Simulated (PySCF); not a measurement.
# C₃H₃N₃Pt (+2): ligand-field states, part 2 of 2

PySCF 2.14.0. Atoms count from 0. Earlier steps stand in the parts before.

## 5. Ligand-field states: state-averaged CASSCF (pyramidal angle at 105°)

The job: settings as JSON, then the geometry in Å.

```
{"job": {"kind": "lf", "basis": {"metal": "x2c-TZVPall", "ligand": "x2c-SVPall"}, "nevpt": true, "reuse": true}, "charge": 2, "metal": "Pt", "open_shell": "d8"}
Pt     0.000000     0.000000     0.000000
N      1.970489     0.000000    -0.527991
C      3.081303     0.000000    -0.825633
H      4.124503     0.000000    -1.105157
N     -0.985244     1.706493    -0.527991
C     -1.540652     2.668487    -0.825633
H     -2.062252     3.571925    -1.105157
N     -0.985244    -1.706493    -0.527991
C     -1.540652    -2.668487    -0.825633
H     -2.062252    -3.571925    -1.105157
```

Level: state-averaged CASSCF of the metal d shell, SC-NEVPT2 on the averaged canonical orbitals, state-interaction spin-orbit coupling.

What it wrote:

```text
basis functions 180, electrons 118, active (8e, 5o)
start from the orbitals of the previous structure
stage 1: DIIS on the effective Fock matrix, level shift 0.30
cycle   1  E = -18688.1468808149  dE = -1.869e+04  max|g| = 1.486e+01
cycle   2  E = -18690.6585077923  dE = -2.512e+00  max|g| = 5.610e-01
cycle   3  E = -18690.8992577234  dE = -2.407e-01  max|g| = 1.963e-01
cycle   4  E = -18690.9314405666  dE = -3.218e-02  max|g| = 6.233e-02
cycle   5  E = -18690.9364453534  dE = -5.005e-03  max|g| = 2.501e-02
cycle   6  E = -18690.9374112496  dE = -9.659e-04  max|g| = 1.218e-02
cycle   7  E = -18690.9376320972  dE = -2.208e-04  max|g| = 7.292e-03
cycle   8  E = -18690.9376998543  dE = -6.776e-05  max|g| = 3.736e-03
cycle   9  E = -18690.9377164208  dE = -1.657e-05  max|g| = 1.960e-03
cycle  10  E = -18690.9377212308  dE = -4.810e-06  max|g| = 9.241e-04
cycle  11  E = -18690.9377226679  dE = -1.437e-06  max|g| = 4.710e-04
cycle  12  E = -18690.9377231872  dE = -5.194e-07  max|g| = 2.912e-04
cycle  13  E = -18690.9377233611  dE = -1.738e-07  max|g| = 1.752e-04
cycle  14  E = -18690.9377234440  dE = -8.296e-08  max|g| = 9.911e-05
cycle  15  E = -18690.9377234678  dE = -2.376e-08  max|g| = 5.154e-05
cycle  16  E = -18690.9377234747  dE = -6.952e-09  max|g| = 2.862e-05
cycle  17  E = -18690.9377234763  dE = -1.604e-09  max|g| = 1.282e-05
cycle  18  E = -18690.9377234769  dE = -5.784e-10  max|g| = 7.637e-06
converged average energy = -18690.9377234769

 mult deg   label        CASSCF/cm-1   NEVPT2/cm-1
   3   1   3A2                 0.0           0.0
   1   2   1E              10248.7        8302.9
   3   2   3E               7511.0        9554.4
   3   1   3A1              8916.1       10477.3
   1   1   1A1             15209.8       13219.0
   3   2   3E              11624.9       13351.3
   3   1   3A2             15640.3       16144.9
   1   2   1E              16018.3       16706.1
   1   1   1A1             22033.5       21646.1
   1   2   1E              21775.9       21698.8
   1   1   1A2             22753.4       22637.3
   3   1   3A2             20530.9       23040.2
   3   2   3E              26075.7       27408.1
   1   2   1E              32138.5       33771.3
   1   2   1E              34231.3       35897.6
   1   1   1A1             34106.5       36021.8
   1   1   1A1             52629.0       50264.7

spin-orbit levels / cm-1
      0.00  x1  3A2 0.81 3E 0.13 1A1 0.05
    201.57  x2  3A2 0.82 3A1 0.09 3E 0.04
   6137.59  x2  1E 0.43 3E 0.24 3A1 0.18
   7043.34  x1  3E 0.61 3A1 0.25 3E 0.10
   8220.37  x2  3E 0.44 3E 0.35 1E 0.10
   8976.55  x1  3E 0.57 3E 0.17 3A2 0.12
  10852.20  x2  3E 0.62 3E 0.12 1E 0.11
  11593.08  x1  1A1 0.45 3E 0.39 3A2 0.08
  13211.39  x2  3A1 0.45 1E 0.22 3E 0.12
  15519.99  x1  3A1 0.67 3E 0.31
  16135.02  x1  3A2 0.42 3E 0.23 3A2 0.11
  17296.73  x2  3A2 0.38 1E 0.28 3E 0.08
  17708.35  x1  3E 0.87 3A1 0.07 3E 0.05
  18061.97  x2  3E 0.56 3E 0.23 3A2 0.08
  20385.51  x2  3E 0.32 3E 0.20 1E 0.18
  22452.36  x2  3A2 0.44 1E 0.14 3E 0.14
  23672.27  x1  1A1 0.33 3A2 0.27 3A2 0.22
  24444.36  x2  3A2 0.27 1E 0.19 3E 0.17
  24789.40  x1  1A1 0.68 3A2 0.18 3E 0.11
  26593.58  x1  1A2 0.95
  27160.54  x1  3E 0.50 3A2 0.13 3E 0.12
  29767.31  x2  1E 0.40 3E 0.19 3A2 0.17
  30330.15  x2  3E 0.67 1E 0.15 1E 0.12
  32268.91  x1  3A2 0.32 3E 0.29 1A1 0.16
  32450.55  x1  3E 0.99
  32560.60  x2  3E 0.61 3A2 0.21 1E 0.05
  39149.27  x2  1E 0.75 3E 0.08 1E 0.08
  40482.47  x1  1A1 0.91 3E 0.04
  41257.35  x2  1E 0.79 3E 0.06 1E 0.05
  57346.91  x1  1A1 0.86 3E 0.12
```

Run time: 14 s. Hardware: 1 thread of Arm Neoverse V2, shared host; peak memory 0.52 GiB.

From this job:

```csv
quantity,value
spin-orbit constant ζ,4063 cm⁻¹
```

Powder susceptibility:

```csv
T (K),χT (cm³ K/mol),μ(eff)
2,0.022,0.42
20,0.221,1.33
100,1.044,2.89
300,1.636,3.62
```

## 6. Ligand-field states: state-averaged CASSCF (pyramidal angle at 110°)

The job: settings as JSON, then the geometry in Å.

```
{"job": {"kind": "lf", "basis": {"metal": "x2c-TZVPall", "ligand": "x2c-SVPall"}, "nevpt": true, "reuse": true}, "charge": 2, "metal": "Pt", "open_shell": "d8"}
Pt     0.000000     0.000000     0.000000
N      1.916973     0.000000    -0.697721
C      2.997619     0.000000    -1.091044
H      4.012487     0.000000    -1.460426
N     -0.958486     1.660147    -0.697721
C     -1.498810     2.596015    -1.091044
H     -2.006244     3.474916    -1.460426
N     -0.958486    -1.660147    -0.697721
C     -1.498810    -2.596015    -1.091044
H     -2.006244    -3.474916    -1.460426
```

With the program's defaults for keys left out, this is: state-averaged CASSCF of the metal d shell, SC-NEVPT2 on the averaged canonical orbitals, state-interaction spin-orbit coupling.

What it wrote:

```text
basis functions 180, electrons 118, active (8e, 5o)
start from the orbitals of the previous structure
stage 1: DIIS on the effective Fock matrix, level shift 0.30
cycle   1  E = -18688.0960115192  dE = -1.869e+04  max|g| = 1.507e+01
cycle   2  E = -18690.6490824502  dE = -2.553e+00  max|g| = 5.634e-01
cycle   3  E = -18690.8908340221  dE = -2.418e-01  max|g| = 1.722e-01
cycle   4  E = -18690.9228273881  dE = -3.199e-02  max|g| = 6.439e-02
cycle   5  E = -18690.9279383697  dE = -5.111e-03  max|g| = 2.402e-02
cycle   6  E = -18690.9289231402  dE = -9.848e-04  max|g| = 1.201e-02
cycle   7  E = -18690.9291507587  dE = -2.276e-04  max|g| = 7.213e-03
cycle   8  E = -18690.9292207510  dE = -6.999e-05  max|g| = 3.719e-03
cycle   9  E = -18690.9292381588  dE = -1.741e-05  max|g| = 1.946e-03
cycle  10  E = -18690.9292431937  dE = -5.035e-06  max|g| = 9.145e-04
cycle  11  E = -18690.9292446843  dE = -1.491e-06  max|g| = 5.066e-04
cycle  12  E = -18690.9292452361  dE = -5.517e-07  max|g| = 3.150e-04
cycle  13  E = -18690.9292454299  dE = -1.938e-07  max|g| = 1.899e-04
cycle  14  E = -18690.9292455147  dE = -8.488e-08  max|g| = 1.076e-04
cycle  15  E = -18690.9292455380  dE = -2.322e-08  max|g| = 5.395e-05
cycle  16  E = -18690.9292455464  dE = -8.476e-09  max|g| = 3.064e-05
cycle  17  E = -18690.9292455480  dE = -1.553e-09  max|g| = 1.418e-05
cycle  18  E = -18690.9292455485  dE = -5.166e-10  max|g| = 6.644e-06
converged average energy = -18690.9292455485

 mult deg   label        CASSCF/cm-1   NEVPT2/cm-1
   3   1   3A2                 0.0           0.0
   1   2   1E              10802.3        8770.1
   3   2   3E               9773.3       11767.5
   3   1   3A1             10633.5       12266.1
   1   1   1A1             17215.1       15049.4
   3   2   3E              14223.2       15843.5
   3   1   3A2             19620.8       19214.1
   1   2   1E              19051.9       19612.2
   1   1   1A1             22963.5       22596.6
   1   2   1E              24446.6       24331.2
   1   1   1A2             24654.9       24507.0
   3   1   3A2             21915.0       25380.1
   3   2   3E              28310.5       29748.2
   1   2   1E              34394.4       36154.6
   1   2   1E              36413.9       38171.5
   1   1   1A1             37072.7       38970.7
   1   1   1A1             55058.3       52846.5

spin-orbit levels / cm-1
      0.00  x1  3A2 0.85 3E 0.11
     27.41  x2  3A2 0.85 3A1 0.07 3E 0.04
   6836.26  x2  1E 0.59 3E 0.20 3A1 0.14
   9301.64  x1  3E 0.50 3A1 0.30 3E 0.15
  10216.03  x2  3E 0.43 3E 0.42 1E 0.08
  11703.83  x1  3E 0.52 3E 0.27 1A1 0.09
  12138.65  x2  3E 0.61 3E 0.10 3A1 0.09
  12766.56  x1  1A1 0.48 3E 0.27 3A2 0.13
  14584.24  x2  3A1 0.46 1E 0.19 3E 0.13
  17001.82  x1  3A1 0.58 3E 0.41
  18693.61  x1  3E 0.24 3A2 0.24 3E 0.15
  19421.19  x1  3E 0.80 3A1 0.11 3E 0.07
  19709.93  x2  1E 0.31 3A2 0.25 3E 0.17
  20458.93  x2  3E 0.51 3E 0.24 3A2 0.10
  22936.90  x2  3A2 0.27 3E 0.16 1E 0.16
  23366.35  x2  3E 0.29 3A2 0.23 3E 0.16
  24166.01  x1  3A2 0.45 1A1 0.32 3A2 0.11
  25107.50  x1  1A1 0.68 3E 0.14 3A2 0.09
  27051.16  x2  1E 0.42 3A2 0.16 3E 0.12
  28084.57  x1  1A2 0.93 3E 0.03
  29470.04  x1  3E 0.50 3A2 0.20 3E 0.10
  31319.08  x2  1E 0.34 3A2 0.28 3E 0.20
  32561.98  x2  3E 0.72 1E 0.12 1E 0.11
  34250.25  x1  3E 0.98
  34703.56  x2  3E 0.58 3A2 0.18 1E 0.08
  34895.23  x1  3A2 0.39 3E 0.26 1A1 0.17
  41355.70  x2  1E 0.69 1E 0.12 3E 0.09
  43117.04  x1  1A1 0.91 3E 0.04
  43133.66  x2  1E 0.76 1E 0.09 3E 0.05
  59351.05  x1  1A1 0.87 3E 0.11
```

Run time: 14 s. Hardware: 1 thread of Arm Neoverse V2, shared host; peak memory 0.52 GiB.

In short:

| quantity | value |
| --- | --- |
| spin-orbit constant ζ | 4087 cm⁻¹ |

Powder susceptibility:

```csv
T (K),χT (cm³ K/mol),μ(eff)
2,0.163,1.14
20,1.306,3.23
100,1.695,3.68
300,1.744,3.73
```

## 7. Ligand field across the series

From the NEVPT2 states (cm⁻¹; the spread is that of the fitted one-electron ligand-field levels):

| step | setting | ground state | next state | orbital spread | Racah B | ζ | μ(eff), 300 K |
| --- | --- | --- | --- | --- | --- | --- | --- |
| 2 | as given | 3A2' | 3E' at 3770 | 10817 | 666 | 4029 | 1.73 |
| 3 | pyramidal angle at 95 | 3A2 | 3E at 4795 | 10724 | 687 | 4033 | 2.49 |
| 4 | pyramidal angle at 100 | 3A2 | 3E at 7118 | 11013 | 695 | 4044 | 3.43 |
| 5 | pyramidal angle at 105 | 3A2 | 1E at 8303 | 11625 | 696 | 4063 | 3.62 |
| 6 | pyramidal angle at 110 | 3A2 | 1E at 8770 | 12757 | 662 | 4087 | 3.73 |

## 8. What came out

The summary covers parts 1 to 2.

```
                                                         quantity       value
            spin-orbit constant ζ (step 2, state-averaged CASSCF)   4029 cm⁻¹
ground multiplicity, μ(eff) at 300 K (step 2, 3 donors at 2.04 Å)  3, 1.73 μB
ground multiplicity, μ(eff) at 300 K (step 3, 3 donors at 2.04 Å)  3, 2.49 μB
ground multiplicity, μ(eff) at 300 K (step 4, 3 donors at 2.04 Å)  3, 3.43 μB
ground multiplicity, μ(eff) at 300 K (step 5, 3 donors at 2.04 Å)  3, 3.62 μB
ground multiplicity, μ(eff) at 300 K (step 6, 3 donors at 2.04 Å)  3, 3.73 μB
```

**Reading.** In step 2, χT goes from 0.00 at 2 K to 0.37 cm³ K/mol at 300 K, as higher levels fill or mix in. The spread of the ligand-field levels runs from 10724 cm⁻¹ (pyramidal angle at 95) to 12757 cm⁻¹ (pyramidal angle at 110); μ(eff) at 300 K: 1.73 to 3.73 μB.
